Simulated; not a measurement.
# Be2BH: a trial structure relaxed, part 2 of 2

Aim: relax a trial structure of Be2BH and see where it ends.

DFT PBE, scalar-relativistic, plane waves, PAW.

**4. Full relaxation**

The end of the coarse run is made exact in the group found at a tolerance of 0.06 Å and reduced to its primitive cell.

input.yaml reads:

```yaml
crystal:
  lattice:
    - [2.3361294358, 0.0, 0.0]
    - [0.0, 2.3361294358, 0.0]
    - [0.0, 0.0, 5.1650143373]
  atoms:
    - { symbol: Be, position: [0.0, 0.0, 0.2965910412] }
    - { symbol: Be, position: [0.0, 0.0, 0.7034089588] }
    - { symbol: B, position: [0.5, 0.5, 0.0] }
    - { symbol: H, position: [0.0, 0.0, 0.0] }
basis:
  ecutwfc: 420
kpoints:
  mp_grid: { grid: [20, 20, 10] }
hamiltonian:
  xc: pbe
scf:
  occupations: { method: gaussian, width: 0.1 }
output:
  forces: true
  stress: true
  eigenvalues: true
relax:
  adjacent_minimum: "off"
  f_tol: 0.01
  max_steps: 80
  cell: { stress_tol: 0.05 }
```

Command:

```
$ dft run input.yaml --threads 1 --pin off --max-ram 2048MiB --backend cpu --events-out ev --progress --plain --runs-dir out
```

Standard output:

```text
Warning: RAYON_NUM_THREADS=1 ignored (pool sized by the plan → 1); use --threads N
Engine: dft, x86_64-unknown-linux-gnu
Pseudopotentials: kind: paw
Pseudopotential: Be, paw, valence charge 2, recommended cutoff 420 eV (normal), Be.paw
Pseudopotential: B, paw, valence charge 3, recommended cutoff 420 eV (normal), B.paw
Pseudopotential: H, paw, valence charge 1, recommended cutoff 420 eV (normal), H.paw
Functional definition: PBE
  parameter kappa = 0.804
  parameter beta = 0.06672455060314922
  exchange = pbe_x(kappa = kappa, mu = beta*pi^2/3)
  correlation = pbe_c(beta = beta)
Crystal: 4 atoms, lattice volume = 28.188 Å³
Basis set: ecut = 420 eV, 565 PW (Γ), exchange–correlation on 32×32×72 points (8 copies of the dense FFT grid, shifted against one another)
Bands: 8, of which v1, the nominal top of the filled ones, is band 4 counted from 1 (3 counted from 0)
Symmetry: 16 space group operations
Space group: P4/mmm (ITA 123), of the structure as read, at distance tolerance 3.0e-5 Å
k-points: 396 of 4000
Non-local potential: Be, projectors of the file, l = 0: 2, l = 1: 2, l = 2: 1
Non-local potential: B, projectors of the file, l = 0: 2, l = 1: 2, l = 2: 1
Non-local potential: H, projectors of the file, l = 0: 2, l = 1: 1
PAW form: soft (Blöchl's): semilocal exchange-correlation on the pseudo side does not see the compensation charge
PAW one-centre angular grid: Be, 110 points (default); XC on 64 Gauss nodes
PAW one-centre angular grid: B, 110 points (default); XC on 64 Gauss nodes
PAW one-centre angular grid: H, 110 points (default); XC on 64 Gauss nodes
Initial density: superposition of atomic densities (neutral atoms: chi_scale 0, normalization atom), corrected by the library's trained network
Initial wavefunctions: pseudopotential atomic-orbital guess
Functional: x = pbe(κ = 0.804, μ = 0.2195149727645171), c = pbe(β = 0.06672455060314922)
SCF iter   1: F=—  HF=-353.524775 eV  |F-HF|=—  |Δ(HF+E_count)|=         —  Δρ=4.97e-3  dr2=7.08e-3  ethr=1.77e-3  ⟨swp⟩=5.0  Hψ=23253  notcnv=0
preconditioner: auto → none  [metal: Δε(μ)=0.022 eV  Ē_g=10.483 eV  σ=0.100 eV  W_gap=0.12  n_scr=2 (ndim 8)  ℏωp=19.8 eV  f_vac=0.000  D(μ)=0.48/eV (n_scr^D=2)  sad-step TF]
SCF iter   2: F=—  HF=-353.523865 eV  |F-HF|=—  |Δ(HF+E_count)|=   9.10e-4  Δρ=3.02e-3  dr2=2.65e-3  ethr=8.85e-5  ⟨swp⟩=1.0  Hψ=6336  notcnv=0
SCF iter   3: F=—  HF=-353.523335 eV  |F-HF|=—  |Δ(HF+E_count)|=   5.30e-4  Δρ=3.06e-4  dr2=8.04e-5  ethr=3.31e-5  ⟨swp⟩=2.0  Hψ=4665  notcnv=0
SCF iter   4: F=—  HF=-353.523415 eV  |F-HF|=—  |Δ(HF+E_count)|=   8.00e-5  Δρ=2.76e-4  dr2=9.92e-5  ethr=1.01e-6  ⟨swp⟩=2.3  Hψ=4433  notcnv=0
SCF iter   5: F=—  HF=-353.523394 eV  |F-HF|=—  |Δ(HF+E_count)|=   2.03e-5  Δρ=3.78e-5  dr2=4.19e-7  ethr=1.01e-6  ⟨swp⟩=1.8  Hψ=3725  notcnv=0
SCF iter   6: F=-353.523395 eV  HF=-353.523395 eV  |F-HF|=1.08e-8  |Δ(HF+E_count)|=   1.21e-7  Δρ=5.34e-6  dr2=1.52e-8  ethr=1.25e-9  ⟨swp⟩=5.5  Hψ=15547  notcnv=0
SCF 1 converged in 6 iterations: F = -353.523395 eV  dr2 = 1.52e-8
relax step   1: F+E_penalty+E_count = -353.52339459 eV  Δ(F+E_penalty+E_count) = +0.000e0 eV  max|allowed force component| = 3.418e-1 eV/Å  Δτ_max = 0.0000 Å  P = -0.349 GPa  Ω = 28.188 Å³  (6 SCF iters, dr2 threshold 1.00e-7 eV, accepted)
Crystal: 4 atoms, lattice volume = 28.330 Å³
Basis set: ecut = 420 eV, 557 PW (Γ), exchange–correlation on 32×32×72 points (8 copies of the dense FFT grid, shifted against one another)
Initial density: handed on by an earlier stage of this run
Initial wavefunctions: those handed on with the density
iter 1 solved again at ethr=4.04e-5 eV; its pass at ethr=3.10e-3 eV (dr2=3.24e-3 eV) is discarded
SCF iter   1: F=—  HF=-353.539622 eV  |F-HF|=—  |Δ(HF+E_count)|=         —  Δρ=2.09e-3  dr2=3.25e-3  ethr=4.04e-5  ⟨swp⟩=1.0  Hψ=26987  notcnv=0
preconditioner: auto → none  [metal: Δε(μ)=0.018 eV  Ē_g=10.478 eV  σ=0.100 eV  W_gap=0.10  n_scr=2 (ndim 8)  ℏωp=19.7 eV  f_vac=0.000  D(μ)=0.47/eV (n_scr^D=2)]
SCF iter   2: F=—  HF=-353.539573 eV  |F-HF|=—  |Δ(HF+E_count)|=   4.87e-5  Δρ=1.75e-3  dr2=3.38e-3  ethr=4.04e-5  ⟨swp⟩=2.2  Hψ=4245  notcnv=0
SCF iter   3: F=—  HF=-353.538874 eV  |F-HF|=—  |Δ(HF+E_count)|=   6.99e-4  Δρ=6.35e-4  dr2=8.98e-5  ethr=4.04e-5  ⟨swp⟩=1.7  Hψ=3689  notcnv=0
SCF iter   4: F=—  HF=-353.538974 eV  |F-HF|=—  |Δ(HF+E_count)|=   9.93e-5  Δρ=1.30e-4  dr2=3.15e-6  ethr=1.12e-6  ⟨swp⟩=2.1  Hψ=4448  notcnv=0
SCF iter   5: F=-353.538973 eV  HF=-353.538973 eV  |F-HF|=5.84e-8  |Δ(HF+E_count)|=   2.49e-7  Δρ=1.57e-5  dr2=9.20e-8  ethr=5.00e-9  ⟨swp⟩=5.2  Hψ=16045  notcnv=0
SCF 2 converged in 5 iterations: F = -353.538973 eV  dr2 = 9.20e-8
relax step   2: F+E_penalty+E_count = -353.53897326 eV  Δ(F+E_penalty+E_count) = -1.558e-2 eV  max|allowed force component| = 1.909e-1 eV/Å  Δτ_max = 0.0117 Å  P = -0.406 GPa  Ω = 28.330 Å³  energy of the carried Pulay correction = -1.950e-4 eV  (5 SCF iters, dr2 threshold 4.00e-7 eV, accepted)
Crystal: 4 atoms, lattice volume = 28.386 Å³
Basis set: ecut = 420 eV, 541 PW (Γ), exchange–correlation on 32×32×72 points (8 copies of the dense FFT grid, shifted against one another)
iter 1 solved again at ethr=7.56e-5 eV; its pass at ethr=3.10e-3 eV (dr2=6.05e-3 eV) is discarded
SCF iter   1: F=—  HF=-353.546194 eV  |F-HF|=—  |Δ(HF+E_count)|=         —  Δρ=2.61e-3  dr2=6.09e-3  ethr=7.56e-5  ⟨swp⟩=1.0  Hψ=27443  notcnv=0
preconditioner: auto → none  [metal: Δε(μ)=0.031 eV  Ē_g=10.490 eV  σ=0.100 eV  W_gap=0.17  n_scr=2 (ndim 8)  ℏωp=19.7 eV  f_vac=0.000  D(μ)=0.55/eV (n_scr^D=2)]
SCF iter   2: F=—  HF=-353.546393 eV  |F-HF|=—  |Δ(HF+E_count)|=   1.99e-4  Δρ=2.56e-3  dr2=7.59e-3  ethr=7.56e-5  ⟨swp⟩=2.2  Hψ=4287  notcnv=0
SCF iter   3: F=—  HF=-353.544849 eV  |F-HF|=—  |Δ(HF+E_count)|=   1.54e-3  Δρ=7.14e-4  dr2=9.78e-5  ethr=7.56e-5  ⟨swp⟩=1.7  Hψ=3700  notcnv=0
SCF iter   4: F=—  HF=-353.544993 eV  |F-HF|=—  |Δ(HF+E_count)|=   1.44e-4  Δρ=1.31e-4  dr2=3.74e-6  ethr=1.22e-6  ⟨swp⟩=2.3  Hψ=4756  notcnv=0
SCF iter   5: F=-353.544993 eV  HF=-353.544993 eV  |F-HF|=1.13e-7  |Δ(HF+E_count)|=   4.09e-7  Δρ=1.71e-5  dr2=1.54e-7  ethr=5.00e-9  ⟨swp⟩=5.3  Hψ=16193  notcnv=0
SCF 3 converged in 5 iterations: F = -353.544993 eV  dr2 = 1.54e-7
relax step   3: F+E_penalty+E_count = -353.54499290 eV  Δ(F+E_penalty+E_count) = -6.020e-3 eV  max|allowed force component| = 1.206e-3 eV/Å  Δτ_max = 0.0135 Å  P = +0.126 GPa  Ω = 28.386 Å³  energy of the carried Pulay correction = -2.708e-4 eV  (5 SCF iters, dr2 threshold 4.00e-7 eV, accepted)
Crystal: 4 atoms, lattice volume = 28.411 Å³
iter 1 solved again at ethr=2.43e-8 eV; its pass at ethr=3.10e-3 eV (dr2=1.94e-6 eV) is discarded
SCF iter   1: F=—  HF=-353.544809 eV  |F-HF|=—  |Δ(HF+E_count)|=         —  Δρ=6.81e-5  dr2=2.02e-6  ethr=2.43e-8  ⟨swp⟩=1.9  Hψ=25678  notcnv=0
preconditioner: auto → none  [metal: Δε(μ)=0.043 eV  Ē_g=10.477 eV  σ=0.100 eV  W_gap=0.24  n_scr=2 (ndim 8)  ℏωp=19.7 eV  f_vac=0.000  D(μ)=0.53/eV (n_scr^D=2)]
SCF iter   2: F=—  HF=-353.544972 eV  |F-HF|=—  |Δ(HF+E_count)|=   1.63e-4  Δρ=4.08e-5  dr2=1.62e-6  ethr=2.43e-8  ⟨swp⟩=2.4  Hψ=4444  notcnv=0
SCF iter   3: F=—  HF=-353.544971 eV  |F-HF|=—  |Δ(HF+E_count)|=   2.96e-7  Δρ=2.27e-5  dr2=2.01e-7  ethr=2.02e-8  ⟨swp⟩=1.9  Hψ=3828  notcnv=0
SCF iter   4: F=-353.544971 eV  HF=-353.544971 eV  |F-HF|=3.61e-9  |Δ(HF+E_count)|=   3.94e-8  Δρ=5.72e-6  dr2=9.19e-9  ethr=1.17e-9  ⟨swp⟩=4.0  Hψ=8781  notcnv=0
SCF 4 converged in 4 iterations: F = -353.544971 eV  dr2 = 9.19e-9
relax step   4: F+E_penalty+E_count = -353.54497129 eV  Δ(F+E_penalty+E_count) = +2.161e-5 eV  max|allowed force component| = 1.475e-3 eV/Å  Δτ_max = 0.0003 Å  P = +0.024 GPa  Ω = 28.411 Å³  energy of the carried Pulay correction = -3.059e-4 eV  (4 SCF iters, dr2 threshold 9.38e-8 eV, accepted)
Initial wavefunctions: pseudopotential atomic-orbital guess (no wavefunctions were taken with the density)
iter 1 solved again at ethr=4.64e-8 eV; its pass at ethr=3.10e-3 eV (dr2=3.71e-6 eV) is discarded
SCF iter   1: F=—  HF=-353.545291 eV  |F-HF|=—  |Δ(HF+E_count)|=         —  Δρ=1.05e-4  dr2=1.89e-7  ethr=4.64e-8  ⟨swp⟩=3.1  Hψ=32980  notcnv=0
SCF iter   2: F=—  HF=-353.545456 eV  |F-HF|=—  |Δ(HF+E_count)|=   1.66e-4  Δρ=5.30e-5  dr2=5.52e-8  ethr=2.36e-9  ⟨swp⟩=2.0  Hψ=4738  notcnv=0
SCF iter   3: F=—  HF=-353.545457 eV  |F-HF|=—  |Δ(HF+E_count)|=   1.07e-6  Δρ=1.34e-5  dr2=1.42e-7  ethr=6.90e-10  ⟨swp⟩=2.1  Hψ=4729  notcnv=0  recentre
SCF iter   4: F=—  HF=-353.545457 eV  |F-HF|=—  |Δ(HF+E_count)|=   3.05e-9  Δρ=1.24e-6  dr2=9.23e-10  ethr=6.90e-10  ⟨swp⟩=2.3  Hψ=4279  notcnv=0
SCF iter   5: F=-353.545457 eV  HF=-353.545457 eV  |F-HF|=7.91e-11  |Δ(HF+E_count)|=  1.06e-10  Δρ=5.27e-7  dr2=1.74e-11  ethr=1.00e-12  ⟨swp⟩=3.2  Hψ=11703  notcnv=0
SCF 5 converged in 5 iterations: F = -353.545457 eV  dr2 = 1.74e-11
relax step   5: F+E_penalty+E_count = -353.54545714 eV  Δ(F+E_penalty+E_count) = -4.859e-4 eV  max|allowed force component| = 1.310e-3 eV/Å  Δτ_max = 0.0000 Å  P = +0.029 GPa  Ω = 28.411 Å³  stress off target by 6.64e-2 GPa  SCF on the basis re-selected at this cell (its energy is not comparable with the rows above)  (5 SCF iters)
basis re-selected at this cell: Δ(F+E_penalty+E_count) = -4.859e-4 eV, ΔP = +0.004 GPa vs the last step (what re-selecting the basis moved, of the pressure what is left beyond the Pulay correction that the steps carried, after the strain that the cell walked since its last selection, with what the two solves' SCF thresholds leave and, on support functions, any second-order correction that the steps lacked; it is no measure of the basis error at this ecutwfc). This SCF's stress stands 6.64e-2 GPa from its target on what of the cell is left free (relax.cell.stress_tol is 5.00e-2 GPa) and its largest allowed force component is 1.31e-3 eV/Å (relax.f_tol is 1.00e-2 eV/Å): not within both, so this SCF does not close the relaxation
Crystal: 4 atoms, lattice volume = 28.427 Å³
iter 1 solved again at ethr=3.03e-9 eV; its pass at ethr=3.10e-3 eV (dr2=2.42e-7 eV) is discarded
SCF iter   1: F=—  HF=-353.545274 eV  |F-HF|=—  |Δ(HF+E_count)|=         —  Δρ=3.96e-5  dr2=2.73e-7  ethr=3.03e-9  ⟨swp⟩=2.0  Hψ=26748  notcnv=0
preconditioner: auto → none  [metal: Δε(μ)=0.039 eV  Ē_g=10.473 eV  σ=0.100 eV  W_gap=0.22  n_scr=2 (ndim 8)  ℏωp=19.7 eV  f_vac=0.000  D(μ)=0.54/eV (n_scr^D=2)]
SCF iter   2: F=—  HF=-353.545438 eV  |F-HF|=—  |Δ(HF+E_count)|=   1.65e-4  Δρ=1.95e-5  dr2=1.18e-7  ethr=3.03e-9  ⟨swp⟩=2.0  Hψ=4721  notcnv=0
SCF iter   3: F=—  HF=-353.545438 eV  |F-HF|=—  |Δ(HF+E_count)|=   2.00e-8  Δρ=1.39e-5  dr2=1.67e-7  ethr=1.48e-9  ⟨swp⟩=2.3  Hψ=4416  notcnv=0
SCF iter   4: F=-353.545438 eV  HF=-353.545438 eV  |F-HF|=5.01e-11  |Δ(HF+E_count)|=   3.16e-8  Δρ=1.38e-6  dr2=3.33e-10  ethr=1.38e-10  ⟨swp⟩=3.2  Hψ=11545  notcnv=0
SCF 6 converged in 4 iterations: F = -353.545438 eV  dr2 = 3.33e-10
relax step   6: F+E_penalty+E_count = -353.54543822 eV  Δ(F+E_penalty+E_count) = +1.893e-5 eV  max|allowed force component| = 1.542e-3 eV/Å  Δτ_max = 0.0001 Å  P = -0.016 GPa  Ω = 28.427 Å³  energy of the carried Pulay correction = -2.229e-5 eV  (4 SCF iters, dr2 threshold 1.10e-8 eV, accepted)
iter 1 solved again at ethr=3.76e-8 eV; its pass at ethr=3.10e-3 eV (dr2=3.01e-6 eV) is discarded
SCF iter   1: F=—  HF=-353.545298 eV  |F-HF|=—  |Δ(HF+E_count)|=         —  Δρ=4.35e-6  dr2=3.58e-9  ethr=3.76e-8  ⟨swp⟩=3.1  Hψ=33085  notcnv=0
preconditioner: auto → none  [metal: Δε(μ)=0.039 eV  Ē_g=10.473 eV  σ=0.100 eV  W_gap=0.21  n_scr=2 (ndim 8)  ℏωp=19.7 eV  f_vac=0.000  D(μ)=0.54/eV (n_scr^D=2)]
SCF iter   2: F=—  HF=-353.545463 eV  |F-HF|=—  |Δ(HF+E_count)|=   1.64e-4  Δρ=3.44e-6  dr2=9.56e-9  ethr=4.47e-11  ⟨swp⟩=3.4  Hψ=6155  notcnv=0
SCF iter   3: F=—  HF=-353.545463 eV  |F-HF|=—  |Δ(HF+E_count)|=   1.72e-9  Δρ=1.56e-6  dr2=3.27e-10  ethr=4.47e-11  ⟨swp⟩=2.1  Hψ=4058  notcnv=0
SCF iter   4: F=—  HF=-353.545463 eV  |F-HF|=—  |Δ(HF+E_count)|=  1.57e-10  Δρ=8.08e-7  dr2=8.09e-11  ethr=4.09e-12  ⟨swp⟩=1.1  Hψ=3295  notcnv=0
SCF iter   5: F=-353.545463 eV  HF=-353.545463 eV  |F-HF|=5.68e-14  |Δ(HF+E_count)|=  6.89e-11  Δρ=5.07e-8  dr2=4.32e-13  ethr=1.00e-12  ⟨swp⟩=4.0  Hψ=9479  notcnv=0
SCF 7 converged in 5 iterations: F = -353.545463 eV  dr2 = 4.32e-13
relax step   7: F+E_penalty+E_count = -353.54546276 eV  Δ(F+E_penalty+E_count) = -2.455e-5 eV  max|allowed force component| = 1.554e-3 eV/Å  Δτ_max = 0.0000 Å  P = -0.016 GPa  Ω = 28.427 Å³  stress off target by 2.88e-2 GPa  SCF on the basis re-selected at this cell (its energy is not comparable with the rows above)  (5 SCF iters)
basis re-selected at this cell: Δ(F+E_penalty+E_count) = -2.455e-5 eV, ΔP = +0.000 GPa vs the last step (what re-selecting the basis moved, of the pressure what is left beyond the Pulay correction that the steps carried, after the strain that the cell walked since its last selection, with what the two solves' SCF thresholds leave and, on support functions, any second-order correction that the steps lacked; it is no measure of the basis error at this ecutwfc). This SCF's stress stands 2.88e-2 GPa from its target on what of the cell is left free (relax.cell.stress_tol is 5.00e-2 GPa) and its largest allowed force component is 1.55e-3 eV/Å (relax.f_tol is 1.00e-2 eV/Å): within both
SCF converged after 5 iterations
Free energy (F): -353.545463 eV
Harris-Foulkes:  -353.545463 eV  (|F-HF|=5.68e-14)
Internal energy: -353.542774 eV  (E = F + TS)
E sigma→0 (E₀):  -353.544118 eV
Entropy (-TS):   -0.002689 eV (-0.672 meV/atom)
Fermi energy:    7.760125 eV
--- Per-component energies (eV) ---
  E_band       = 12.054985
  E_kinetic    = 99.108552
  E_local      = -64.617850  (includes V_loc(G=0)·N_el)
  E_nonlocal   = 22.841821
  E_hartree    = 25.154795
  E_xc         = -79.330857
  E_vxc        = -89.773402  (∫ρ·V_xc dr)
  E_paw        = -197.855519  (= ΣΔE_a)
  E_vpaw       = -5.812513  (= ΣTr[D̂ρ^β])
  E_aug_tail   = -0.001218  (compensation charges beyond the density's cutoff)
  E_ewald      = -158.842499
  E_smearing   = -0.002689  (= −TS)
  E_closure    = 0.000000  (closes the sum)
  Σ components = -353.545463   (vs F -353.545463, Δ=0.00e0)
--- Forces (eV/Å), atoms counted from 1 ---
  atom   1  Be     0.00000000     0.00000000    -0.00155386
  atom   2  Be    -0.00000000     0.00000000     0.00155386
  atom   3  B      0.00000000    -0.00000000     0.00000000
  atom   4  H      0.00000000     0.00000000     0.00000000
  max |Σ_I F_I| component: 7.59e-30 eV/Å
--- Stress (GPa, compression-positive) ---
       -0.028811       0.000000       0.000000
        0.000000      -0.028811      -0.000000
        0.000000      -0.000000       0.010328
  P = ⅓ Tr σ = -0.0158 GPa (-0.158 kbar)
--- Band table (eV; the first three rows and the last of 396) ---
  k-point 0: bands = ["-8.1443", "0.1639", "0.8422", "11.9472", "11.9472", "14.1404", "14.1880", "17.3941"]
  k-point 1: bands = ["-8.1393", "-0.2475", "1.3651", "11.9558", "11.9558", "12.6126", "15.4442", "17.7478"]
  k-point 2: bands = ["-8.1258", "-0.7589", "2.2043", "11.0730", "11.9789", "11.9789", "16.0580", "18.8938"]
  k-point 395: bands = ["1.3424", "2.9594", "2.9594", "6.3347", "7.9662", "7.9662", "9.0272", "11.8793"]
--- Relaxed structure (5 steps of the walk, 5 accepted, 2 SCFs on fresh bases) ---
  F+E_penalty+E_count = -353.54546276 eV   max|allowed force component| = 1.554e-3 eV/Å   (the final SCF, on the basis selected at the relaxed cell)
  cell:  # Å, volume = 28.4272 Å³
    - [2.3668190979899246, 1.385969113658759e-34, 0.0]
    - [1.385969113658759e-34, 2.3668190979899246, 0.0]
    - [0.0, 0.0, 5.074624993018476]
  atoms:
    - { symbol: Be, position: [6.209245115812527e-36, -5.937527744456064e-37, 0.2916698333586255] }
    - { symbol: Be, position: [6.209245115812527e-36, 5.031803173267851e-38, 0.7083301666413747] }
    - { symbol: B, position: [0.5, 0.5, 8.396508522005529e-20] }
    - { symbol: H, position: [-2.8480005960696037e-36, -2.7171737135646393e-37, 8.396508522005529e-20] }
```

It took 22 s on 1 thread of Intel Xeon 6975P-C (Granite Rapids), shared host; peak memory 0.46 GiB.

Step by step:

```
step  E - E(step 1) (eV/cell)  largest force component (eV/Å)  pressure (GPa)  volume (Å³)
   1                   0.0000                          0.3418           -0.35        28.19
   2                  -0.0156                          0.1909           -0.41        28.33
   3                  -0.0216                          0.0012            0.13        28.39
   4                  -0.0216                          0.0015            0.02        28.41
   5                  -0.0221                          0.0013            0.03        28.41
   6                  -0.0220                          0.0015           -0.02        28.43
   7                  -0.0221                          0.0016           -0.02        28.43
```

Step 1 is the start. Steps 5, 7 each repeat the geometry before them on a plane-wave basis chosen anew, so the energy can jump there without any move.

|  | before | after | change |
| --- | --- | --- | --- |
| a (Å) | 2.336 | 2.367 | +1.3 % |
| b (Å) | 2.336 | 2.367 | +1.3 % |
| c (Å) | 5.165 | 5.075 | -1.8 % |
| volume (Å³/atom) | 7.05 | 7.11 | +0.8 % |
| shortest distance (Å) | 1.532 | 1.480 | -3.4 % |
| space group (0.01 Å) | P4/mmm | P4/mmm | same |

Forces and stress were held to the start's 16 operations: a distortion of lower symmetry was not tested.

**5. What came out**

The summary covers parts 1 to 2. Changes of volume or cell count from the first structure of part 1.

| quantity | value |
| --- | --- |
| symmetry at the end (tolerance 0.05 Å) | space group P4/mmm (No. 123) |
| conventional cell | a = 2.367 Å, b = 2.367 Å, c = 5.075 Å, α = 90.00°, β = 90.00°, γ = 90.00° |
| volume | 7.11 Å³/atom |
| energy over the elements (uncorrected; H, N, O, F and Cl as molecules) | +0.94 eV/atom |
| gap on the mesh | none (metal) |

The space group P4/mmm (No. 123) is kept, and the volume per atom shrinks by 1.2 % from the first guess. The formation energy is positive, so the separate elements lie lower. No finished test with a distortion of lower symmetry is shown, so the end may be a saddle point.
